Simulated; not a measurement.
# Rb4O: from a guess to a relaxed structure, part 2 of 2

Where does this trial cell of Rb4O go when cell and atoms are let free?

DFT PBE, scalar-relativistic, plane waves, PAW. The steps go on from the part before.

## Step 5: Spin check on a coarse mesh

input.yaml

```yaml
crystal:
  lattice:
    - [6.1214607001, 0.0, 0.0]
    - [0.0, 6.1214607001, 0.0]
    - [0.0, 0.0, 6.1214607001]
  atoms:
    - { symbol: Rb, position: [0.5, 0.5, 0.5] }
    - { symbol: Rb, position: [0.5, 0.0, 0.0] }
    - { symbol: Rb, position: [0.0, 0.5, 0.0] }
    - { symbol: Rb, position: [0.0, 0.0, 0.5] }
    - { symbol: O, position: [0.0, 0.0, 0.0], spin: 1.0 }
basis:
  ecutwfc: 420
kpoints:
  mp_grid: { grid: [4, 4, 4] }
hamiltonian:
  xc: pbe
scf:
  occupations: { method: gaussian, width: 0.1 }
  lower_state_search: "off"
output:
  forces: true
  stress: true
  eigenvalues: true
  populations: true
magnetization:
  spin_polarized: true
```

The run is started by

```sh
$ dft run input.yaml --threads 1 --pin off --max-ram 2560MiB --backend cpu --events-out ev --progress --plain --runs-dir out
```

Output (excerpt; [...] marks lines left out):

```text
[...]
SCF converged after 18 iterations
Magnetization: -0.0001 μB (20.9999 up, 21.0001 down)
Absolute magnetization: 0.0001 μB (∫|ρ↑−ρ↓|, with the PAW one-centre terms)
Spin contamination: 0.0000 ħ² per cell (⟨S²⟩ above its minimum at these occupations)
Per-site moments (μB) at R_I (Å): [(-2.0791342802649983e-5, 1.7855171283706603), (-2.848450238617271e-6, 1.2625512693956251), (-2.848450238672858e-6, 1.2625512693956251), (-2.848450238579249e-6, 1.2625512693956251), (7.4613975379809125e-6, 1.2625512693956251)]
Free energy (F): -13636.239380 eV
[...]
E sigma→0 (E₀):  -13636.232029 eV
Entropy (-TS):   -0.014700 eV (-2.940 meV/atom)
Fermi energy:    4.206157 eV
[...]
--- Forces (eV/Å), atoms counted from 1 ---
  atom   1  Rb     0.00000000     0.00000000     0.00000000
  atom   2  Rb     0.00000000    -0.00000000    -0.00000000
  atom   3  Rb     0.00000000     0.00000000     0.00000000
  atom   4  Rb     0.00000000    -0.00000000    -0.00000000
  atom   5  O     -0.00000000    -0.00000000     0.00000000
[...]
--- Stress (GPa, compression-positive) ---
        0.226770       0.000000       0.000000
        0.000000       0.226770       0.000000
        0.000000       0.000000       0.226770
  P = ⅓ Tr σ = 0.2268 GPa (2.268 kbar)
--- Band table (eV; the first three rows and the last of 20) ---
  k-point 0 ↑: bands = ["-24.9583", "-23.8069", "-23.7753", "-23.7753", "-10.8541", "-9.0941", "-9.0941", "-9.0941", "-8.0872", "-8.0872", "-8.0872", "-8.0157", "-8.0157", "-8.0157", "-7.6215", "-7.6215", "-7.6215", "2.2242", "3.5268", "3.5268", "3.5268", "4.6199", "4.6199", "6.2484", [...]
--- Löwdin populations: 5 sites ---
  site symbol       q [e]    m [muB]
     0     Rb      9.0467    -0.0001
     1     Rb      8.4631    -0.0000
     2     Rb      8.4631    -0.0000
     3     Rb      8.4631    -0.0000
     4      O      7.1941     0.0000
  spilling = 0.008806 (of n_electrons = 42.000000)
```

Run time: 32 s. Hardware: 1 thread of Arm Neoverse N1, shared host; peak memory 0.47 GiB.

By site:

| atom | Löwdin electrons |
| --- | --- |
| Rb1 | 9.05 |
| Rb2 | 8.46 |
| Rb3 | 8.46 |
| Rb4 | 8.46 |
| O5 | 7.19 |

The Löwdin counts miss 0.37 of the 42 electrons, which the atomic orbitals do not span, so they are no charges.

The same cell is solved with trial moments on O. The largest site moment that stays is 0.00 μB and the cell's total 0.00 μB. The workflow keeps spin only above 0.25 μB on a site, so the next run goes without spin.

## Step 6: Final relaxation

The end of the coarse run is made exact in the group found at a tolerance of 0.06 Å and reduced to its primitive cell.

input.yaml

```yaml
crystal:
  lattice:
    - [6.1214607001, 0.0, 0.0]
    - [0.0, 6.1214607001, 0.0]
    - [0.0, 0.0, 6.1214607001]
  atoms:
    - { symbol: Rb, position: [0.5, 0.5, 0.5] }
    - { symbol: Rb, position: [0.5, 0.0, 0.0] }
    - { symbol: Rb, position: [0.0, 0.5, 0.0] }
    - { symbol: Rb, position: [0.0, 0.0, 0.5] }
    - { symbol: O, position: [0.0, 0.0, 0.0] }
basis:
  ecutwfc: 420
kpoints:
  mp_grid: { grid: [6, 6, 6] }
hamiltonian:
  xc: pbe
scf:
  occupations: { method: gaussian, width: 0.1 }
output:
  forces: true
  stress: true
  eigenvalues: true
relax:
  adjacent_minimum: "off"
  f_tol: 0.01
  max_steps: 80
  cell: { stress_tol: 0.05 }
```

The run is started by

```sh
$ dft run input.yaml --threads 1 --pin off --max-ram 2560MiB --backend cpu --events-out ev --progress --plain --runs-dir out
```

Output:

```text
Warning: RAYON_NUM_THREADS=1 ignored (pool sized by the plan → 1); use --threads N
[... 9 set-up lines as earlier in the session ...]
Crystal: 5 atoms, lattice volume = 229.385 Å³
Basis set: ecut = 420 eV, 4457 PW (Γ), exchange–correlation on 90×90×90 points (8 copies of the dense FFT grid, shifted against one another)
Bands: 26, of which v1, the nominal top of the filled ones, is band 21 counted from 1 (20 counted from 0)
[... 1 set-up line as earlier in the session ...]
Space group: Pm-3m (ITA 221), of the structure as read, at distance tolerance 6.1e-5 Å
k-points: 20 of 216
[... 8 set-up lines as earlier in the session ...]
SCF iter   1: F=—  HF=-13636.280221 eV  |F-HF|=—  |Δ(HF+E_count)|=         —  Δρ=7.17e-3  dr2=2.37e-1  ethr=1.77e-3  ⟨swp⟩=7.2  Hψ=2445  notcnv=0
preconditioner: auto → Kerker (q_TF=auto, 2.056 Å⁻¹)  [metal: Δε(μ)=0.103 eV  Ē_g=10.938 eV  σ=0.100 eV  W_gap=0.47  n_scr=32 (ndim 8)  ℏωp=13.9 eV  f_vac=0.000  D(μ)=1.86/eV (n_scr^D=6)]
SCF iter   2: F=—  HF=-13636.260857 eV  |F-HF|=—  |Δ(HF+E_count)|=   1.94e-2  Δρ=2.34e-3  dr2=4.65e-2  ethr=5.65e-4  ⟨swp⟩=1.3  Hψ=690  notcnv=0
SCF iter   3: F=—  HF=-13636.256981 eV  |F-HF|=—  |Δ(HF+E_count)|=   3.88e-3  Δρ=7.05e-4  dr2=7.93e-3  ethr=1.11e-4  ⟨swp⟩=1.9  Hψ=559  notcnv=0  defer=2
SCF iter   4: F=—  HF=-13636.255056 eV  |F-HF|=—  |Δ(HF+E_count)|=   1.92e-3  Δρ=3.78e-4  dr2=6.94e-4  ethr=1.89e-5  ⟨swp⟩=2.0  Hψ=592  notcnv=0  defer=2
SCF iter   5: F=—  HF=-13636.254880 eV  |F-HF|=—  |Δ(HF+E_count)|=   1.76e-4  Δρ=1.47e-4  dr2=1.29e-4  ethr=1.65e-6  ⟨swp⟩=2.1  Hψ=608  notcnv=0  defer=2
SCF iter   6: F=—  HF=-13636.254850 eV  |F-HF|=—  |Δ(HF+E_count)|=   3.00e-5  Δρ=4.19e-5  dr2=9.06e-6  ethr=3.07e-7  ⟨swp⟩=2.4  Hψ=726  notcnv=0  defer=2
SCF iter   7: F=—  HF=-13636.254722 eV  |F-HF|=—  |Δ(HF+E_count)|=   1.28e-4  Δρ=1.35e-5  dr2=6.89e-7  ethr=2.16e-8  ⟨swp⟩=2.8  Hψ=896  notcnv=0  defer=4
SCF iter   8: F=-13636.254722 eV  HF=-13636.254722 eV  |F-HF|=3.87e-8  |Δ(HF+E_count)|=   1.55e-7  Δρ=4.63e-6  dr2=6.96e-8  ethr=2.38e-10  ⟨swp⟩=9.0  Hψ=2652  notcnv=0
SCF 1 converged in 8 iterations: F = -13636.254722 eV  dr2 = 6.96e-8
relax step   1: F+E_penalty+E_count = -13636.25472207 eV  Δ(F+E_penalty+E_count) = +0.000e0 eV  max|allowed force component| = 1.650e-29 eV/Å  Δτ_max = 0.0000 Å  P = +0.217 GPa  Ω = 229.385 Å³  (8 SCF iters, dr2 threshold 1.00e-7 eV, accepted)
Crystal: 5 atoms, lattice volume = 231.449 Å³
Basis set: ecut = 420 eV, 4553 PW (Γ), exchange–correlation on 90×90×90 points (8 copies of the dense FFT grid, shifted against one another)
[... 2 set-up lines as earlier in the session ...]
iter 1 solved again at ethr=1.23e-6 eV; its pass at ethr=3.10e-3 eV (dr2=5.18e-4 eV) is discarded
SCF iter   1: F=—  HF=-13636.256469 eV  |F-HF|=—  |Δ(HF+E_count)|=         —  Δρ=4.26e-4  dr2=5.77e-4  ethr=1.23e-6  ⟨swp⟩=2.0  Hψ=2724  notcnv=0
preconditioner: auto → Kerker (q_TF=auto, 2.053 Å⁻¹)  [metal: Δε(μ)=0.028 eV  Ē_g=10.998 eV  σ=0.100 eV  W_gap=0.15  n_scr=32 (ndim 8)  ℏωp=13.8 eV  f_vac=0.000  D(μ)=1.86/eV (n_scr^D=6)]
SCF iter   2: F=—  HF=-13636.256411 eV  |F-HF|=—  |Δ(HF+E_count)|=   5.78e-5  Δρ=1.06e-4  dr2=3.10e-5  ethr=1.23e-6  ⟨swp⟩=2.0  Hψ=584  notcnv=0
SCF iter   3: F=—  HF=-13636.256281 eV  |F-HF|=—  |Δ(HF+E_count)|=   1.30e-4  Δρ=3.64e-5  dr2=1.91e-6  ethr=7.37e-8  ⟨swp⟩=2.0  Hψ=586  notcnv=0
SCF iter   4: F=—  HF=-13636.256282 eV  |F-HF|=—  |Δ(HF+E_count)|=   7.51e-7  Δρ=5.98e-6  dr2=3.32e-7  ethr=4.55e-9  ⟨swp⟩=2.0  Hψ=601  notcnv=0
iter 5 did not close the SCF: its close was put off for the readings that it lacked (scf_convergence_deferred on its scf_iter line)
SCF iter   5: F=-13636.256282 eV  HF=-13636.256282 eV  |F-HF|=3.09e-8  |Δ(HF+E_count)|=   2.58e-9  Δρ=2.30e-6  dr2=4.23e-8  ethr=7.90e-10  ⟨swp⟩=2.5  Hψ=786  notcnv=0
SCF iter   6: F=-13636.256282 eV  HF=-13636.256282 eV  |F-HF|=1.07e-9  |Δ(HF+E_count)|=   8.16e-9  Δρ=7.88e-7  dr2=6.16e-9  ethr=1.01e-10  ⟨swp⟩=2.4  Hψ=1564  notcnv=0
SCF 2 converged in 6 iterations: F = -13636.256282 eV  dr2 = 6.16e-9
relax step   2: F+E_penalty+E_count = -13636.25628155 eV  Δ(F+E_penalty+E_count) = -1.559e-3 eV  max|allowed force component| = 6.968e-30 eV/Å  Δτ_max = 0.0000 Å  P = +0.132 GPa  Ω = 231.449 Å³  energy of the carried Pulay correction = -6.843e-4 eV  (6 SCF iters, dr2 threshold 1.18e-7 eV, accepted)
Crystal: 5 atoms, lattice volume = 234.701 Å³
Basis set: ecut = 420 eV, 4625 PW (Γ), exchange–correlation on 90×90×90 points (8 copies of the dense FFT grid, shifted against one another)
iter 1 solved again at ethr=3.23e-6 eV; its pass at ethr=3.10e-3 eV (dr2=1.36e-3 eV) is discarded
SCF iter   1: F=—  HF=-13636.256857 eV  |F-HF|=—  |Δ(HF+E_count)|=         —  Δρ=6.89e-4  dr2=1.55e-3  ethr=3.23e-6  ⟨swp⟩=2.0  Hψ=2728  notcnv=0
preconditioner: auto → Kerker (q_TF=auto, 2.048 Å⁻¹)  [metal: Δε(μ)=0.023 eV  Ē_g=10.993 eV  σ=0.100 eV  W_gap=0.13  n_scr=32 (ndim 8)  ℏωp=13.7 eV  f_vac=0.000  D(μ)=1.85/eV (n_scr^D=6)]
SCF iter   2: F=—  HF=-13636.256698 eV  |F-HF|=—  |Δ(HF+E_count)|=   1.59e-4  Δρ=1.69e-4  dr2=8.30e-5  ethr=3.23e-6  ⟨swp⟩=2.0  Hψ=584  notcnv=0
SCF iter   3: F=—  HF=-13636.256638 eV  |F-HF|=—  |Δ(HF+E_count)|=   6.03e-5  Δρ=5.72e-5  dr2=4.86e-6  ethr=1.98e-7  ⟨swp⟩=2.0  Hψ=584  notcnv=0
SCF iter   4: F=—  HF=-13636.256579 eV  |F-HF|=—  |Δ(HF+E_count)|=   5.94e-5  Δρ=9.51e-6  dr2=8.73e-7  ethr=1.16e-8  ⟨swp⟩=2.0  Hψ=601  notcnv=0
SCF iter   5: F=—  HF=-13636.256579 eV  |F-HF|=—  |Δ(HF+E_count)|=   4.88e-9  Δρ=3.35e-6  dr2=1.01e-7  ethr=2.08e-9  ⟨swp⟩=3.0  Hψ=787  notcnv=0
SCF iter   6: F=-13636.256579 eV  HF=-13636.256579 eV  |F-HF|=2.75e-9  |Δ(HF+E_count)|=   2.35e-8  Δρ=1.28e-6  dr2=1.63e-8  ethr=1.03e-10  ⟨swp⟩=5.8  Hψ=2082  notcnv=0
SCF 3 converged in 6 iterations: F = -13636.256579 eV  dr2 = 1.63e-8
relax step   3: F+E_penalty+E_count = -13636.25657868 eV  Δ(F+E_penalty+E_count) = -2.971e-4 eV  max|allowed force component| = 4.773e-30 eV/Å  Δτ_max = 0.0000 Å  P = +0.004 GPa  Ω = 234.701 Å³  energy of the carried Pulay correction = -1.751e-3 eV  (6 SCF iters, dr2 threshold 4.34e-8 eV, accepted)
[... 1 set-up line as earlier in the session ...]
iter 1 solved again at ethr=2.62e-7 eV; its pass at ethr=3.10e-3 eV (dr2=1.10e-4 eV) is discarded
SCF iter   1: F=—  HF=-13636.258585 eV  |F-HF|=—  |Δ(HF+E_count)|=         —  Δρ=6.95e-5  dr2=2.10e-6  ethr=2.62e-7  ⟨swp⟩=4.7  Hψ=4417  notcnv=0
preconditioner: auto → Kerker (q_TF=auto, 2.048 Å⁻¹)  [metal: Δε(μ)=0.022 eV  Ē_g=10.990 eV  σ=0.100 eV  W_gap=0.13  n_scr=32 (ndim 8)  ℏωp=13.7 eV  f_vac=0.000  D(μ)=1.86/eV (n_scr^D=6)]
SCF iter   2: F=—  HF=-13636.258514 eV  |F-HF|=—  |Δ(HF+E_count)|=   7.08e-5  Δρ=3.18e-5  dr2=2.71e-7  ethr=5.01e-9  ⟨swp⟩=2.0  Hψ=857  notcnv=0
SCF iter   3: F=—  HF=-13636.258532 eV  |F-HF|=—  |Δ(HF+E_count)|=   1.78e-5  Δρ=9.69e-6  dr2=3.76e-8  ethr=6.45e-10  ⟨swp⟩=2.0  Hψ=857  notcnv=0
SCF iter   4: F=—  HF=-13636.258533 eV  |F-HF|=—  |Δ(HF+E_count)|=   1.59e-6  Δρ=5.51e-7  dr2=2.01e-9  ethr=8.96e-11  ⟨swp⟩=2.0  Hψ=858  notcnv=0
SCF iter   5: F=—  HF=-13636.258533 eV  |F-HF|=—  |Δ(HF+E_count)|=  8.73e-11  Δρ=2.08e-7  dr2=3.93e-10  ethr=4.79e-12  ⟨swp⟩=2.0  Hψ=602  notcnv=0
SCF iter   6: F=—  HF=-13636.258533 eV  |F-HF|=—  |Δ(HF+E_count)|=  3.27e-11  Δρ=1.07e-7  dr2=8.52e-11  ethr=1.00e-12  ⟨swp⟩=2.0  Hψ=600  notcnv=0
SCF iter   7: F=-13636.258533 eV  HF=-13636.258533 eV  |F-HF|=0.00e0  |Δ(HF+E_count)|=  1.82e-11  Δρ=2.36e-8  dr2=1.88e-12  ethr=1.00e-12  ⟨swp⟩=5.0  Hψ=1862  notcnv=0
SCF 4 converged in 7 iterations: F = -13636.258533 eV  dr2 = 1.88e-12
relax step   4: F+E_penalty+E_count = -13636.25853348 eV  Δ(F+E_penalty+E_count) = -1.955e-3 eV  max|allowed force component| = 4.884e-30 eV/Å  Δτ_max = 0.0000 Å  P = +0.019 GPa  Ω = 234.701 Å³  stress off target by 1.85e-2 GPa  SCF on the basis re-selected at this cell (its energy is not comparable with the rows above)  (7 SCF iters)
basis re-selected at this cell: Δ(F+E_penalty+E_count) = -1.955e-3 eV, ΔP = +0.015 GPa vs the last step (what re-selecting the basis moved, of the pressure what is left beyond the Pulay correction that the steps carried, after the strain that the cell walked since its last selection, with what the two solves' SCF thresholds leave and, on support functions, any second-order correction that the steps lacked; it is no measure of the basis error at this ecutwfc). This SCF's stress stands 1.85e-2 GPa from its target on what of the cell is left free (relax.cell.stress_tol is 5.00e-2 GPa) and its largest allowed force component is 4.88e-30 eV/Å (relax.f_tol is 1.00e-2 eV/Å): within both
SCF converged after 7 iterations
Free energy (F): -13636.258533 eV
Harris-Foulkes:  -13636.258533 eV  (|F-HF|=0.00e0)
Internal energy: -13636.249258 eV  (E = F + TS)
E sigma→0 (E₀):  -13636.253896 eV
Entropy (-TS):   -0.009276 eV (-1.855 meV/atom)
Fermi energy:    4.017317 eV
--- Per-component energies (eV) ---
  E_band       = -391.337811
  E_kinetic    = 938.428108
  E_local      = -2956.156260  (includes V_loc(G=0)·N_el)
  E_nonlocal   = 742.585419
  E_hartree    = 852.548879
  E_xc         = -594.233135
  E_vxc        = -639.207667  (∫ρ·V_xc dr)
  E_paw        = -10628.943411  (= ΣΔE_a)
  E_vpaw       = -182.087530  (= ΣTr[D̂ρ^β])
  E_aug_tail   = 0.002317  (compensation charges beyond the density's cutoff)
  E_ewald      = -1990.481175
  E_smearing   = -0.009276  (= −TS)
  E_closure    = 0.000000  (closes the sum)
  Σ components = -13636.258533   (vs F -13636.258533, Δ=0.00e0)
--- Forces (eV/Å), atoms counted from 1 ---
  atom   1  Rb     0.00000000     0.00000000     0.00000000
  atom   2  Rb    -0.00000000     0.00000000    -0.00000000
  atom   3  Rb    -0.00000000     0.00000000    -0.00000000
  atom   4  Rb     0.00000000     0.00000000     0.00000000
  atom   5  O     -0.00000000     0.00000000     0.00000000
  max |Σ_I F_I| component: 9.76e-30 eV/Å
--- Stress (GPa, compression-positive) ---
        0.018548       0.000000      -0.000000
        0.000000       0.018548       0.000000
       -0.000000       0.000000       0.018548
  P = ⅓ Tr σ = 0.0185 GPa (0.185 kbar)
--- Band table (eV; the first three rows and the last of 20) ---
  k-point 0: bands = ["-25.1088", "-23.9683", "-23.9397", "-23.9397", "-10.9727", "-9.2402", "-9.2402", "-9.2402", "-8.2410", "-8.2410", "-8.2410", "-8.1753", "-8.1753", "-8.1753", "-7.7884", "-7.7884", "-7.7884", "2.0938", "3.3930", "3.3930", "3.3930", "4.4953", "4.4953", "6.1141", "6.1141", "6.1141"]
  k-point 1: bands = ["-25.1087", "-23.9666", "-23.9414", "-23.9397", "-10.9832", "-9.2381", "-9.2381", "-9.2381", "-8.2383", "-8.2366", "-8.2366", "-8.1786", "-8.1786", "-8.1773", "-7.7928", "-7.7928", "-7.7756", "2.2236", "3.3080", "3.3804", "3.3804", "4.4783", "4.6260", "6.1709", "6.1709", "6.1975"]
  k-point 2: bands = ["-25.1086", "-23.9623", "-23.9457", "-23.9397", "-11.0038", "-9.2340", "-9.2340", "-9.2338", "-8.2353", "-8.2266", "-8.2266", "-8.1859", "-8.1859", "-8.1812", "-7.8019", "-7.8019", "-7.7476", "2.5131", "3.2454", "3.3558", "3.3558", "4.2026", "4.9452", "6.3149", "6.3149", "6.4235"]
  k-point 19: bands = ["-25.1084", "-23.9490", "-23.9490", "-23.9490", "-11.0965", "-9.2554", "-9.2554", "-9.2554", "-8.2888", "-8.2888", "-8.2888", "-8.0887", "-8.0887", "-8.0887", "-7.7816", "-7.7051", "-7.7051", "2.7832", "2.7832", "2.7832", "4.1986", "5.3136", "5.3136", "5.3136", "5.4395", "5.4395"]
--- Relaxed structure (3 steps of the walk, 3 accepted, 1 SCFs on fresh bases) ---
  F+E_penalty+E_count = -13636.25853348 eV   max|allowed force component| = 4.884e-30 eV/Å   (the final SCF, on the basis selected at the relaxed cell)
  cell:  # Å, volume = 234.7015 Å³
    - [6.168391799541225, -7.623472696532808e-35, 5.135813185032629e-34]
    - [-7.623472696532808e-35, 6.168391799541225, 0.0]
    - [0.0, 0.0, 6.168391799541225]
  atoms:
    - { symbol: Rb, position: [0.5, 0.5, 0.5] }
    - { symbol: Rb, position: [0.5, 1.9254048342135503e-37, 2.457963618031971e-37] }
    - { symbol: Rb, position: [1.4420053232406266e-36, 0.5, 2.45796361812733e-37] }
    - { symbol: Rb, position: [1.4420053231905522e-36, 2.3350654366116243e-37, 0.5] }
    - { symbol: O, position: [9.30748890121804e-36, -8.520940543509569e-37, -8.193212060914058e-37] }
```

Wall time 58 s (1 thread of Arm Neoverse N1, shared host); peak memory 0.45 GiB.

The steps of the relaxation:

```csv
step,E - E(step 1) (eV/cell),largest force component (eV/Å),pressure (GPa),volume (Å³)
1,0.0000,0.0000,0.22,229.39
2,-0.0016,0.0000,0.13,231.45
3,-0.0019,0.0000,0.00,234.70
4,-0.0038,0.0000,0.02,234.70
```

Step 1 is the start. Step 4 repeats the geometry before it on a plane-wave basis chosen anew for that cell, so its energy need not be comparable with the rows above.

|  | before | after | change |
| --- | --- | --- | --- |
| a (Å) | 6.121 | 6.168 | +0.8 % |
| b (Å) | 6.121 | 6.168 | +0.8 % |
| c (Å) | 6.121 | 6.168 | +0.8 % |
| volume (Å³/atom) | 45.88 | 46.94 | +2.3 % |
| shortest distance (Å) | 3.061 | 3.084 | +0.8 % |
| space group (0.01 Å) | Pm-3m | Pm-3m | same |

The run keeps the 48 symmetry operations of the start, so it could not have lowered the symmetry.

## Step 7: Results

This closing draws on all 2 parts. Changes of volume or cell count from the first structure of part 1.

| quantity | value |
| --- | --- |
| symmetry at the end (tolerance 0.05 Å) | space group Pm-3m (No. 221) |
| conventional cell | a = 6.168 Å, b = 6.168 Å, c = 6.168 Å, α = 90.00°, β = 90.00°, γ = 90.00° |
| volume | 46.94 Å³/atom |
| energy over the elements (uncorrected; H, N, O, F and Cl as molecules) | -0.38 eV/atom |
| gap on the mesh | none (metal) |

The space group Pm-3m (No. 221) is kept, and the volume per atom grows by 16.2 % from the first guess. It lies below the elements, which doesn't yet make it stable: competing phases were not computed in this session. No finished test with a distortion of lower symmetry is shown, so the end may be a saddle point. A spin-polarised run here lost its starting moments, which speaks against magnetism, though one start doesn't rule it out. Other magnetic orders were not searched.
